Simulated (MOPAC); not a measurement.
# CH5FOSi2 (SMILES O=C[SiH2][SiH2]F): a chain of runs, part 4 of 4

MOPAC 23.2.5. Earlier steps stand in the parts before.

## (6) The doublet cation: a single-point energy at PM6-D3H4 (run 5)

Contents of run.mop:

```
RHF CHARGE=1 DISP DOUBLET 1SCF PM6-D3H4 AUX(PRECISION=6) THREADS=1
energy of CH5FOSi2

O -2.138388 1 -1.134684 1 0.344881 1
C -1.682024 1 -0.071666 1 0.718200 1
Si 0.055113 1 0.772010 1 0.393308 1
Si 1.172250 1 -0.606468 1 -0.818000 1
F 2.650808 1 -0.035194 1 -1.128381 1
H -2.344779 1 0.563729 1 1.363951 1
H 0.548846 1 1.042228 1 1.783459 1
H -0.329473 1 2.069846 1 -0.254291 1
H 0.489398 1 -0.786206 1 -2.121132 1
H 1.345987 1 -1.904877 1 -0.125231 1
```

The run is started by

```console
$ mopac run.mop
```

run.out (excerpt; [...] marks lines left out):

```text
MOPAC v23.2.5
PM6-D3H4 CALCULATION RESULTS
[...]
           Empirical Formula: C H5 O Si2 F  =    10 atoms
      MOLECULAR POINT GROUP   :   Cs
[...]
     SCF FIELD WAS ACHIEVED
[...]
                              SUM =         99.98744 KCAL/MOL = FINAL HEAT OF FORMATION
          TOTAL ENERGY            =      -1090.72994 EV
          ELECTRONIC ENERGY       =      -2804.51282 EV
          CORE-CORE REPULSION     =       1713.78288 EV
          COSMO AREA              =        140.35 SQUARE ANGSTROMS
          COSMO VOLUME            =        135.59 CUBIC ANGSTROMS
          IONIZATION POTENTIAL    =         14.072523 EV          STATE:   1 DOUBLET A'
          HOMO (SOMO) LUMO (EV)   =      -14.076 (-11.342) -5.827
          NO. OF FILLED LEVELS    =         14
          AND NO. OF OPEN LEVELS  =          1
          MOLECULAR WEIGHT        =        108.2193         POINT GROUP:  Cs
[...]
 DIPOLE           X         Y         Z       TOTAL
 POINT-CHG.    -2.363     1.763     1.903     3.508
 HYBRID         0.313     0.117    -0.028     0.336
 SUM           -2.049     1.880     1.874     3.354
[...]
 * JOB ENDED NORMALLY *
[...]
```

Run time: 0.06 s. Hardware: 1 thread of Arm Neoverse N1, shared host.

## (7) The doublet cation: a geometry optimisation at PM6-D3H4 (run 6)

Contents of calc.mop:

```
PM6-D3H4 DOUBLET RHF GNORM=0.5 OPEN(1,1) CHARGE=1 EF CYCLES=200 THREADS=1 AUX(PRECISION=6)
CH5FOSi2, PM6-D3H4

O     -2.138388 1    -1.134684 1     0.344881 1
C     -1.682024 1    -0.071666 1     0.718200 1
Si     0.055113 1     0.772010 1     0.393308 1
Si     1.172250 1    -0.606468 1    -0.818000 1
F      2.650808 1    -0.035194 1    -1.128381 1
H     -2.344779 1     0.563729 1     1.363951 1
H      0.548846 1     1.042228 1     1.783459 1
H     -0.329473 1     2.069846 1    -0.254291 1
H      0.489398 1    -0.786206 1    -2.121132 1
H      1.345987 1    -1.904877 1    -0.125231 1
```

The run is started by

```console
$ mopac calc.mop
```

calc.out (excerpt; [...] marks lines left out):

```text
MOPAC v23.2.5
PM6-D3H4 CALCULATION RESULTS
[...]
 *  GNORM      - EXIT WHEN GRADIENT NORM DROPS BELOW 0.500
[...]
           Empirical Formula: C H5 O Si2 F  =    10 atoms
      MOLECULAR POINT GROUP   :   Cs
[...]
 CYCLE:     1 TIME:   0.062 TIME LEFT:  2.00D  GRAD.:    92.382 HEAT:  99.98744
[...]
 CYCLE:    39 TIME:   0.047 TIME LEFT:  2.00D  GRAD.:     0.434 HEAT:  91.28919
[...]
     SCF FIELD WAS ACHIEVED
[...]
          FINAL HEAT OF FORMATION =         91.29034 KCAL/MOL =     381.95876 KJ/MOL
          COSMO AREA              =        141.58 SQUARE ANGSTROMS
          COSMO VOLUME            =        137.76 CUBIC ANGSTROMS
          GRADIENT NORM           =          0.43402          =       0.13725 PER ATOM
          IONIZATION POTENTIAL    =         14.995691 EV          STATE:   1 DOUBLET A'
          HOMO (SOMO) LUMO (EV)   =      -13.564 (-10.925) -5.801
          NO. OF FILLED LEVELS    =         14
          AND NO. OF OPEN LEVELS  =          1
          MOLECULAR WEIGHT        =        108.2193         POINT GROUP:  Cs
[...]
 * JOB ENDED NORMALLY *
[...]
```

Wall time 2.5 s (1 thread of Arm Neoverse N1, shared host).

Steps, from the record of the run:

```csv
step,energy from the first frame kept (eV),largest force (eV/Å)
0,0.0000,3.0070
2,-0.1437,0.5757
4,-0.2085,0.4540
6,-0.2484,0.2196
8,-0.2626,0.2380
10,-0.2731,0.1165
12,-0.2765,0.1079
14,-0.2787,0.0863
16,-0.2858,0.2360
18,-0.3000,0.7257
20,-0.3338,0.3064
22,-0.3574,0.2553
24,-0.3664,0.1143
26,-0.3720,0.2039
28,-0.3741,0.0473
30,-0.3754,0.0536
32,-0.3763,0.0213
34,-0.3770,0.0336
36,-0.3768,0.0222
38,-0.3772,0.0102
```

After the run. Bond lengths: O1–C2 1.180 Å, C2–Si3 2.219 Å, Si3–Si4 2.141 Å, Si4–F5 1.595 Å, C2–H6 1.099 Å, Si3–H7 1.496 Å, Si3–H8 1.496 Å, Si4–H9 1.471 Å, Si4–H10 1.471 Å. Some angles: O1–C2–Si3 111.5°, C2–Si3–Si4 108.9°, Si3–Si4–F5 105.2°, O1–C2–H6 133.6°, Si3–C2–H6 115.0°, C2–Si3–H7 84.8°, C2–Si3–H8 84.1°, Si4–Si3–H7 121.4°, Si4–Si3–H8 122.1°, Si3–Si4–H9 108.1°.

## (8) Outcome

What follows sums up all 4 parts.

| quantity | value |
| --- | --- |
| run 1, PM6-D3H4: dipole moment | 2.26 D |
| run 1, PM6-D3H4: HOMO energy | -8.86 eV |
| run 1, PM6-D3H4: LUMO energy | -1.14 eV |
| run 1, PM6-D3H4: HOMO–LUMO gap | 7.72 eV |
| run 1, PM6-D3H4: heat of formation | -101.9 kcal/mol |
| run 2, PM6-D3H4: lowest harmonic wavenumber | 35 cm⁻¹ |
| run 2, PM6-D3H4: highest harmonic wavenumber | 2575 cm⁻¹ |
| run 2, PM6-D3H4: zero-point energy | 133.1 kJ/mol |
| run 3, PM6-D3H4: total energy | -40.40536 Eh |
| run 3, PM6-D3H4: dispersion energy | -2.84 kJ/mol |
| run 4, INDO/S(10 orbitals): dipole moment | 3.03 D |
| run 4, INDO/S(10 orbitals): HOMO energy | -9.86 eV |
| run 4, INDO/S(10 orbitals): LUMO energy | -0.44 eV |
| run 4, INDO/S(10 orbitals): HOMO–LUMO gap | 9.42 eV |
| run 4, INDO/S(10 orbitals): lowest excitation energy within this active space | 3.04 eV |
| doublet cation, run 5: total energy | -40.08359 Eh |
| doublet cation, run 5: dispersion energy | -2.84 kJ/mol |
| doublet cation, run 5: heat of formation | 100.0 kcal/mol |
| doublet cation, run 6: heat of formation | 91.3 kcal/mol |
| vertical ionisation energy (to the doublet cation) | 8.756 eV |
| adiabatic ionisation energy (to the doublet cation, no zero-point term) | 8.379 eV |

What this shows: Removing an electron at fixed nuclei costs 8.76 eV (202 kcal/mol). The adiabatic ionisation energy (to the doublet cation, no zero-point term) is 8.38 eV (808 kJ/mol). The optimisation (run 1, PM6-D3H4) took 35 steps and changed the energy by -0.408 eV. All 24 modes (run 2, PM6-D3H4) are real, so the shape is a minimum at this level. Mulliken charges (run 3, PM6-D3H4) run from -0.44 on O1 to +0.59 on Si4. The brightest of the 4 transitions from the ground state lies at 7.28 eV (170 nm, f = 0.088); the lowest, at 3.04 eV, has f = 0.001.
